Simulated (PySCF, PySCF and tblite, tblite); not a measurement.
# C5H7FO2: telling isomers apart by computed NMR, part 2 of 4

PySCF and tblite. Atoms count from 0. The steps go on from the part before.

## (8) Shieldings, isomer B, conformer 1: B97-2/pcSseg-1 in acetone

The job: settings as JSON, then the geometry in Å.

```
{"job": {"xc": "B97-2", "basis": "pcSseg-1", "solvent": "acetone", "kind": "nmr", "pop": false}, "charge": 0, "multiplicity": 1}
C      2.985788     0.127277    -0.333316
C      1.652643    -0.143894     0.259167
C      0.482974     0.143719    -0.308876
F      0.414111     0.730849    -1.523351
C     -0.822340    -0.148916     0.327190
O     -0.931086    -0.670586     1.410664
O     -1.848050     0.229751    -0.434089
C     -3.141592    -0.011609     0.096334
H      3.558448     0.776192     0.328461
H      2.892452     0.599574    -1.307417
H      3.540539    -0.804744    -0.436390
H      1.611245    -0.612747     1.231321
H     -3.268462     0.520036     1.041788
H     -3.846195     0.352782    -0.646490
H     -3.284891    -1.079695     0.273092
```

Standard output:

```text
coarse grid: 13032 points
cycle   1  E = -444.5907292299  dE =  1.228e+00  |g| = 9.940e-01  |ddm| = 3.445e+00
cycle   2  E = -444.2051218495  dE =  3.856e-01  |g| = 1.750e+00  |ddm| = 2.002e+00
cycle   3  E = -444.7566737029  dE = -5.516e-01  |g| = 2.415e-01  |ddm| = 1.454e+00
cycle   4  E = -444.7659918834  dE = -9.318e-03  |g| = 1.019e-01  |ddm| = 2.178e-01
cycle   5  E = -444.7676915065  dE = -1.700e-03  |g| = 1.961e-02  |ddm| = 6.485e-02
cycle   6  E = -444.7677754175  dE = -8.391e-05  |g| = 4.556e-03  |ddm| = 1.782e-02
cycle   7  E = -444.7677792743  dE = -3.857e-06  |g| = 1.496e-03  |ddm| = 3.791e-03
final grid: 127664 points
cycle   8  E = -444.8364239285  dE = -5.564e-05  |g| = 1.024e-02  |ddm| = 3.371e-02
cycle   9  E = -444.8364048505  dE =  1.908e-05  |g| = 1.494e-02  |ddm| = 1.735e-02
cycle  10  E = -444.8364396857  dE = -3.484e-05  |g| = 1.044e-03  |ddm| = 1.102e-02
cycle  11  E = -444.8364398920  dE = -2.064e-07  |g| = 3.874e-04  |ddm| = 9.101e-04
cycle  12  E = -444.8364399166  dE = -2.452e-08  |g| = 1.561e-04  |ddm| = 3.148e-04
cycle  13  E = -444.8364399211  dE = -4.555e-09  |g| = 3.179e-05  |ddm| = 1.284e-04
cycle  14  E = -444.8364399213  dE = -1.938e-10  |g| = 1.194e-05  |ddm| = 2.838e-05
converged SCF energy = -444.8364399213

GIAO shielding tensors (ppm)
atom      isotropic    diamagn.    paramagn.     s11        s22        s33       span
  0 C      172.161     246.470     -74.309    153.603    181.389    181.492     27.889
  1 C       56.902     259.675    -202.773    -51.613     56.887    165.432    217.045
  2 C       30.970     251.327    -220.357    -56.562     71.818     77.655    134.217
  3 F      321.987     477.151    -155.164    243.032    310.866    412.063    169.032
  4 C       19.064     253.369    -234.304    -67.985     53.676     71.502    139.487
  5 O      -37.657     406.030    -443.688   -265.780   -171.972    324.781    590.561
  6 O      150.635     401.352    -250.718    -32.801    224.178    260.526    293.327
  7 C      132.039     242.145    -110.106    101.869    116.624    177.623     75.754
  8 H       29.805      26.881       2.925     25.603     27.118     36.694     11.091
  9 H       29.281      29.278       0.003     24.465     30.003     33.376      8.911
 10 H       29.805      26.880       2.925     25.605     27.115     36.694     11.089
 11 H       25.012      33.851      -8.839     22.233     23.506     29.298      7.065
 12 H       27.690      27.793      -0.103     24.024     25.460     33.586      9.561
 13 H       27.631      26.942       0.688     23.736     26.158     32.998      9.262
 14 H       27.686      27.795      -0.109     24.022     25.460     33.575      9.554
```

Wall time 19 s (1 thread of Arm Neoverse V1, shared host).

Key values: HOMO -7.37 eV, LUMO -1.32 eV; dipole 0.55 D.

## (9) Single-point energy, isomer B, conformer 1: PBE0/def2-SVP in acetone

Changed since step 8:

```diff
@@ -1,2 +1,2 @@
-{"job": {"xc": "B97-2", "basis": "pcSseg-1", "solvent": "acetone", "kind": "nmr", "pop": false}, "charge": 0, "multiplicity": 1}
+{"job": {"xc": "PBE0", "basis": "def2-SVP", "solvent": "acetone", "kind": "sp"}, "charge": 0, "multiplicity": 1}
 C      2.985788     0.127277    -0.333316
```

Standard output:

```text
coarse grid: 13032 points
cycle   1  E = -443.9704534147  dE =  1.205e+00  |g| = 9.476e-01  |ddm| = 4.130e+00
cycle   2  E = -443.6312706191  dE =  3.392e-01  |g| = 1.639e+00  |ddm| = 2.296e+00
cycle   3  E = -444.1308272206  dE = -4.996e-01  |g| = 2.153e-01  |ddm| = 1.613e+00
cycle   4  E = -444.1383939653  dE = -7.567e-03  |g| = 9.036e-02  |ddm| = 2.379e-01
cycle   5  E = -444.1398333564  dE = -1.439e-03  |g| = 1.550e-02  |ddm| = 7.184e-02
cycle   6  E = -444.1398881115  dE = -5.476e-05  |g| = 3.865e-03  |ddm| = 1.812e-02
cycle   7  E = -444.1398909572  dE = -2.846e-06  |g| = 1.262e-03  |ddm| = 3.962e-03
final grid: 127664 points
cycle   8  E = -444.2134109014  dE = -2.100e-05  |g| = 1.177e-02  |ddm| = 3.005e-02
cycle   9  E = -444.2133811785  dE =  2.972e-05  |g| = 1.736e-02  |ddm| = 2.444e-02
cycle  10  E = -444.2134384132  dE = -5.723e-05  |g| = 1.858e-03  |ddm| = 1.500e-02
cycle  11  E = -444.2134390770  dE = -6.637e-07  |g| = 3.784e-04  |ddm| = 1.629e-03
cycle  12  E = -444.2134391025  dE = -2.550e-08  |g| = 1.161e-04  |ddm| = 3.825e-04
cycle  13  E = -444.2134391051  dE = -2.606e-09  |g| = 2.310e-05  |ddm| = 1.097e-04
cycle  14  E = -444.2134391052  dE = -1.256e-10  |g| = 5.662e-06  |ddm| = 3.057e-05
converged SCF energy = -444.2134391052
```

Run time: 8.2 s. Hardware: 1 thread of Arm Neoverse V1, shared host.

In short: HOMO -7.51 eV, LUMO -1.13 eV; dipole 0.49 D.

## (10) Shieldings, isomer B, conformer 2: B97-2/pcSseg-1 in acetone

The job: settings as JSON, then the geometry in Å.

```
{"job": {"xc": "B97-2", "basis": "pcSseg-1", "solvent": "acetone", "kind": "nmr", "pop": false}, "charge": 0, "multiplicity": 1}
C     -2.801420     0.485918    -0.008025
C     -1.318893     0.396978     0.019208
C     -0.622872    -0.735772    -0.057060
F     -1.250631    -1.925587    -0.167241
C      0.855233    -0.858655    -0.034113
O      1.460436    -1.894762    -0.105190
O      1.443357     0.345033     0.076879
C      2.865205     0.325420     0.109139
H     -3.159542     0.964199     0.903049
H     -3.251483    -0.498827    -0.097158
H     -3.118631     1.103546    -0.847689
H     -0.760901     1.316372     0.106553
H      3.179343     1.361163     0.205357
H      3.216921    -0.264425     0.957834
H      3.259464    -0.112612    -0.809847
```

Standard output:

```text
coarse grid: 13032 points
cycle   1  E = -444.5899383871  dE =  1.217e+00  |g| = 9.942e-01  |ddm| = 3.458e+00
cycle   2  E = -444.2103786452  dE =  3.796e-01  |g| = 1.746e+00  |ddm| = 1.825e+00
cycle   3  E = -444.7570196838  dE = -5.466e-01  |g| = 2.278e-01  |ddm| = 1.310e+00
cycle   4  E = -444.7652099927  dE = -8.190e-03  |g| = 1.030e-01  |ddm| = 2.126e-01
cycle   5  E = -444.7669556244  dE = -1.746e-03  |g| = 2.007e-02  |ddm| = 6.603e-02
cycle   6  E = -444.7670413065  dE = -8.568e-05  |g| = 5.155e-03  |ddm| = 1.859e-02
cycle   7  E = -444.7670461503  dE = -4.844e-06  |g| = 1.907e-03  |ddm| = 4.786e-03
final grid: 127664 points
cycle   8  E = -444.8358230035  dE = -5.956e-05  |g| = 9.994e-03  |ddm| = 3.931e-02
cycle   9  E = -444.8358030526  dE =  1.995e-05  |g| = 1.480e-02  |ddm| = 1.720e-02
cycle  10  E = -444.8358382209  dE = -3.517e-05  |g| = 8.735e-04  |ddm| = 1.123e-02
cycle  11  E = -444.8358383811  dE = -1.603e-07  |g| = 3.418e-04  |ddm| = 8.726e-04
cycle  12  E = -444.8358384062  dE = -2.504e-08  |g| = 9.807e-05  |ddm| = 2.702e-04
cycle  13  E = -444.8358384081  dE = -1.881e-09  |g| = 2.330e-05  |ddm| = 7.832e-05
cycle  14  E = -444.8358384081  dE = -7.401e-11  |g| = 1.355e-05  |ddm| = 2.217e-05
converged SCF energy = -444.8358384081

GIAO shielding tensors (ppm)
atom      isotropic    diamagn.    paramagn.     s11        s22        s33       span
  0 C      172.210     246.592     -74.382    154.584    180.932    181.114     26.530
  1 C       55.373     259.551    -204.179    -51.356     55.202    162.272    213.628
  2 C       31.814     250.577    -218.763    -50.896     72.202     74.137    125.033
  3 F      320.906     474.160    -153.255    243.932    309.288    409.497    165.565
  4 C       20.003     253.985    -233.982    -71.442     60.014     71.437    142.879
  5 O      -49.083     402.153    -451.236   -303.420   -190.554    346.724    650.144
  6 O      157.296     404.631    -247.335    -22.909    245.108    249.689    272.598
  7 C      131.701     242.024    -110.323    101.070    116.493    177.540     76.470
  8 H       29.833      27.305       2.528     25.611     27.224     36.663     11.052
  9 H       29.273      28.683       0.590     24.416     29.936     33.466      9.050
 10 H       29.832      27.343       2.489     25.610     27.222     36.664     11.054
 11 H       24.980      34.648      -9.668     21.957     23.114     29.868      7.910
 12 H       27.715      28.025      -0.310     23.873     26.191     33.081      9.208
 13 H       27.717      27.811      -0.094     24.050     25.482     33.617      9.567
 14 H       27.725      27.846      -0.121     24.052     25.481     33.641      9.589
```

Wall time 20 s (1 thread of Arm Neoverse V1, shared host).

Key values: HOMO -7.39 eV, LUMO -1.33 eV; dipole 4.63 D.

## (11) Single-point energy, isomer B, conformer 2: PBE0/def2-SVP in acetone

Changed since step 10:

```diff
@@ -1,2 +1,2 @@
-{"job": {"xc": "B97-2", "basis": "pcSseg-1", "solvent": "acetone", "kind": "nmr", "pop": false}, "charge": 0, "multiplicity": 1}
+{"job": {"xc": "PBE0", "basis": "def2-SVP", "solvent": "acetone", "kind": "sp"}, "charge": 0, "multiplicity": 1}
 C     -2.801420     0.485918    -0.008025
```

Standard output:

```text
coarse grid: 13032 points
cycle   1  E = -443.9691934023  dE =  1.194e+00  |g| = 9.480e-01  |ddm| = 4.145e+00
cycle   2  E = -443.6328642068  dE =  3.363e-01  |g| = 1.639e+00  |ddm| = 2.262e+00
cycle   3  E = -444.1304957397  dE = -4.976e-01  |g| = 2.045e-01  |ddm| = 1.587e+00
cycle   4  E = -444.1372521243  dE = -6.756e-03  |g| = 9.146e-02  |ddm| = 2.402e-01
cycle   5  E = -444.1387306612  dE = -1.479e-03  |g| = 1.616e-02  |ddm| = 7.372e-02
cycle   6  E = -444.1387884521  dE = -5.779e-05  |g| = 4.478e-03  |ddm| = 1.863e-02
cycle   7  E = -444.1387922583  dE = -3.806e-06  |g| = 1.569e-03  |ddm| = 4.916e-03
final grid: 127664 points
cycle   8  E = -444.2126143797  dE = -2.519e-05  |g| = 1.124e-02  |ddm| = 3.549e-02
cycle   9  E = -444.2125860603  dE =  2.832e-05  |g| = 1.679e-02  |ddm| = 2.365e-02
cycle  10  E = -444.2126395206  dE = -5.346e-05  |g| = 1.847e-03  |ddm| = 1.439e-02
cycle  11  E = -444.2126401771  dE = -6.565e-07  |g| = 3.805e-04  |ddm| = 1.610e-03
cycle  12  E = -444.2126402025  dE = -2.541e-08  |g| = 1.189e-04  |ddm| = 4.030e-04
cycle  13  E = -444.2126402052  dE = -2.733e-09  |g| = 2.497e-05  |ddm| = 1.167e-04
cycle  14  E = -444.2126402054  dE = -1.463e-10  |g| = 6.647e-06  |ddm| = 3.211e-05
converged SCF energy = -444.2126402054
```

Wall time 8.1 s (1 thread of Arm Neoverse V1, shared host).

In short: HOMO -7.53 eV, LUMO -1.15 eV; dipole 4.36 D.

## (12) Couplings, isomer B, conformer 1: B3LYP/pcJ-1+6-31G*

The job: settings as JSON, then the geometry in Å.

```
{"job": {"xc": "B3LYP", "basis": {"default": "6-31G*", "H": "pcJ-1", "F": "pcJ-1"}, "nuclei": ["H", "F", "P", "Si", "B"], "kind": "j"}, "charge": 0, "multiplicity": 1}
C      2.985788     0.127277    -0.333316
C      1.652643    -0.143894     0.259167
C      0.482974     0.143719    -0.308876
F      0.414111     0.730849    -1.523351
C     -0.822340    -0.148916     0.327190
O     -0.931086    -0.670586     1.410664
O     -1.848050     0.229751    -0.434089
C     -3.141592    -0.011609     0.096334
H      3.558448     0.776192     0.328461
H      2.892452     0.599574    -1.307417
H      3.540539    -0.804744    -0.436390
H      1.611245    -0.612747     1.231321
H     -3.268462     0.520036     1.041788
H     -3.846195     0.352782    -0.646490
H     -3.284891    -1.079695     0.273092
```

Standard output:

```text
coarse grid: 13032 points
cycle   1  E = -444.8771334709  dE =  1.246e+00  |g| = 1.037e+00  |ddm| = 3.585e+00
cycle   2  E = -444.3220205886  dE =  5.551e-01  |g| = 1.991e+00  |ddm| = 2.390e+00
cycle   3  E = -445.0541579020  dE = -7.321e-01  |g| = 3.550e-01  |ddm| = 1.820e+00
cycle   4  E = -445.0768725003  dE = -2.271e-02  |g| = 1.257e-01  |ddm| = 3.556e-01
cycle   5  E = -445.0795714324  dE = -2.699e-03  |g| = 2.843e-02  |ddm| = 9.756e-02
cycle   6  E = -445.0797645711  dE = -1.931e-04  |g| = 5.850e-03  |ddm| = 3.017e-02
cycle   7  E = -445.0797714209  dE = -6.850e-06  |g| = 1.617e-03  |ddm| = 5.193e-03
final grid: 127664 points
cycle   8  E = -445.0299612344  dE = -6.155e-05  |g| = 8.057e-03  |ddm| = 2.115e-02
cycle   9  E = -445.0299459182  dE =  1.532e-05  |g| = 1.214e-02  |ddm| = 1.462e-02
cycle  10  E = -445.0299742137  dE = -2.830e-05  |g| = 2.401e-03  |ddm| = 9.897e-03
cycle  11  E = -445.0299752972  dE = -1.084e-06  |g| = 4.669e-04  |ddm| = 1.986e-03
cycle  12  E = -445.0299753269  dE = -2.967e-08  |g| = 2.238e-04  |ddm| = 4.907e-04
cycle  13  E = -445.0299753358  dE = -8.943e-09  |g| = 5.131e-05  |ddm| = 1.886e-04
cycle  14  E = -445.0299753364  dE = -6.000e-10  |g| = 1.512e-05  |ddm| = 5.121e-05
converged SCF energy = -445.0299753364

Indirect spin-spin couplings (Hz)
  i      j    bonds     total        FC       PSO       DSO        SD
  3 F    8 H    4      5.656     7.038    -0.179    -0.902    -0.300
  3 F    9 H    4      1.309     1.185    -0.789     1.345    -0.433
  3 F   10 H    4      5.663     7.043    -0.180    -0.901    -0.300
  3 F   11 H    3     23.118    29.737    -5.036    -2.179     0.597
  3 F   12 H    5     -0.302    -0.115     0.809    -0.981    -0.014
  3 F   13 H    5     -0.324    -0.209     0.439    -0.593     0.038
  3 F   14 H    5     -0.298    -0.112     0.811    -0.983    -0.014
  8 H    9 H    2    -13.850   -13.299     2.108    -2.659         -
  8 H   10 H    2    -22.160   -21.715     2.217    -2.662         -
  8 H   11 H    3      5.298     5.442     0.509    -0.652         -
  8 H   13 H    7     -0.220     0.002     0.496    -0.717         -
  9 H   10 H    2    -13.858   -13.308     2.108    -2.658         -
  9 H   11 H    3     14.060    15.047     1.827    -2.814         -
  9 H   12 H    7     -0.200     0.008     0.492    -0.701         -
  9 H   13 H    7     -0.176    -0.005     0.447    -0.618         -
  9 H   14 H    7     -0.201     0.008     0.493    -0.701         -
 10 H   11 H    3      5.283     5.428     0.510    -0.655         -
 10 H   13 H    7     -0.220     0.002     0.495    -0.717         -
 11 H   12 H    6     -0.387    -0.186     0.389    -0.590         -
 11 H   13 H    6     -0.315     0.038     0.730    -1.082         -
 11 H   14 H    6     -0.386    -0.185     0.388    -0.589         -
 12 H   13 H    2    -10.971   -10.323     2.034    -2.682         -
 12 H   14 H    2    -13.323   -12.851     1.834    -2.305         -
 13 H   14 H    2    -10.961   -10.312     2.034    -2.683         -
```

Wall time 31 s (1 thread of Arm Neoverse V1, shared host).

In short: HOMO -7.14 eV, LUMO -1.13 eV; dipole 0.25 D.

## (13) Couplings, isomer B, conformer 2: B3LYP/pcJ-1+6-31G*

The job: settings as JSON, then the geometry in Å.

```
{"job": {"xc": "B3LYP", "basis": {"default": "6-31G*", "H": "pcJ-1", "F": "pcJ-1"}, "nuclei": ["H", "F", "P", "Si", "B"], "kind": "j"}, "charge": 0, "multiplicity": 1}
C     -2.801420     0.485918    -0.008025
C     -1.318893     0.396978     0.019208
C     -0.622872    -0.735772    -0.057060
F     -1.250631    -1.925587    -0.167241
C      0.855233    -0.858655    -0.034113
O      1.460436    -1.894762    -0.105190
O      1.443357     0.345033     0.076879
C      2.865205     0.325420     0.109139
H     -3.159542     0.964199     0.903049
H     -3.251483    -0.498827    -0.097158
H     -3.118631     1.103546    -0.847689
H     -0.760901     1.316372     0.106553
H      3.179343     1.361163     0.205357
H      3.216921    -0.264425     0.957834
H      3.259464    -0.112612    -0.809847
```

Standard output:

```text
coarse grid: 13032 points
cycle   1  E = -444.8728016776  dE =  1.238e+00  |g| = 1.041e+00  |ddm| = 3.595e+00
cycle   2  E = -444.2968368557  dE =  5.760e-01  |g| = 2.024e+00  |ddm| = 2.258e+00
cycle   3  E = -445.0536861865  dE = -7.568e-01  |g| = 3.441e-01  |ddm| = 1.699e+00
cycle   4  E = -445.0747002848  dE = -2.101e-02  |g| = 1.312e-01  |ddm| = 3.535e-01
cycle   5  E = -445.0776979428  dE = -2.998e-03  |g| = 3.350e-02  |ddm| = 1.091e-01
cycle   6  E = -445.0779473243  dE = -2.494e-04  |g| = 1.093e-02  |ddm| = 3.784e-02
cycle   7  E = -445.0779727035  dE = -2.538e-05  |g| = 3.748e-03  |ddm| = 1.153e-02
cycle   8  E = -445.0779760299  dE = -3.326e-06  |g| = 6.921e-04  |ddm| = 3.442e-03
final grid: 127664 points
cycle   9  E = -445.0284504835  dE = -6.442e-05  |g| = 7.719e-03  |ddm| = 2.377e-02
cycle  10  E = -445.0284364203  dE =  1.406e-05  |g| = 1.154e-02  |ddm| = 1.391e-02
cycle  11  E = -445.0284625958  dE = -2.618e-05  |g| = 2.291e-03  |ddm| = 9.464e-03
cycle  12  E = -445.0284636421  dE = -1.046e-06  |g| = 5.038e-04  |ddm| = 2.008e-03
cycle  13  E = -445.0284636796  dE = -3.747e-08  |g| = 2.130e-04  |ddm| = 4.895e-04
cycle  14  E = -445.0284636875  dE = -7.917e-09  |g| = 5.920e-05  |ddm| = 1.880e-04
cycle  15  E = -445.0284636883  dE = -7.526e-10  |g| = 1.573e-05  |ddm| = 5.416e-05
converged SCF energy = -445.0284636883

Indirect spin-spin couplings (Hz)
  i      j    bonds     total        FC       PSO       DSO        SD
  3 F    8 H    4      5.434     6.871    -0.214    -0.915    -0.308
  3 F    9 H    4      1.447     1.335    -0.839     1.375    -0.424
  3 F   10 H    4      5.458     6.886    -0.210    -0.912    -0.306
  3 F   11 H    3     22.729    28.985    -4.759    -2.182     0.685
  3 F   12 H    5      1.046     1.318     0.805    -1.178     0.101
  3 F   13 H    5     -0.622    -0.417     0.650    -0.885     0.030
  3 F   14 H    5     -0.627    -0.421     0.651    -0.887     0.030
  8 H    9 H    2    -13.915   -13.368     2.096    -2.644         -
  8 H   10 H    2    -21.991   -21.550     2.214    -2.655         -
  8 H   11 H    3      5.240     5.365     0.479    -0.604         -
  9 H   10 H    2    -13.950   -13.403     2.095    -2.641         -
  9 H   11 H    3     13.779    14.754     1.811    -2.787         -
  9 H   12 H    7     -0.245    -0.000     0.543    -0.788         -
  9 H   13 H    7     -0.227     0.012     0.531    -0.769         -
  9 H   14 H    7     -0.227     0.011     0.531    -0.769         -
 10 H   11 H    3      5.229     5.355     0.480    -0.607         -
 11 H   13 H    6     -0.420    -0.185     0.501    -0.736         -
 11 H   14 H    6     -0.420    -0.186     0.499    -0.733         -
 12 H   13 H    2    -10.995   -10.348     2.034    -2.681         -
 12 H   14 H    2    -11.002   -10.356     2.035    -2.681         -
 13 H   14 H    2    -13.013   -12.543     1.836    -2.306         -
```

Run time: 30 s. Hardware: 1 thread of Arm Neoverse V1, shared host.

Key values: HOMO -7.20 eV, LUMO -1.17 eV; dipole 3.53 D.

(Part 2 of 4 ends here.)
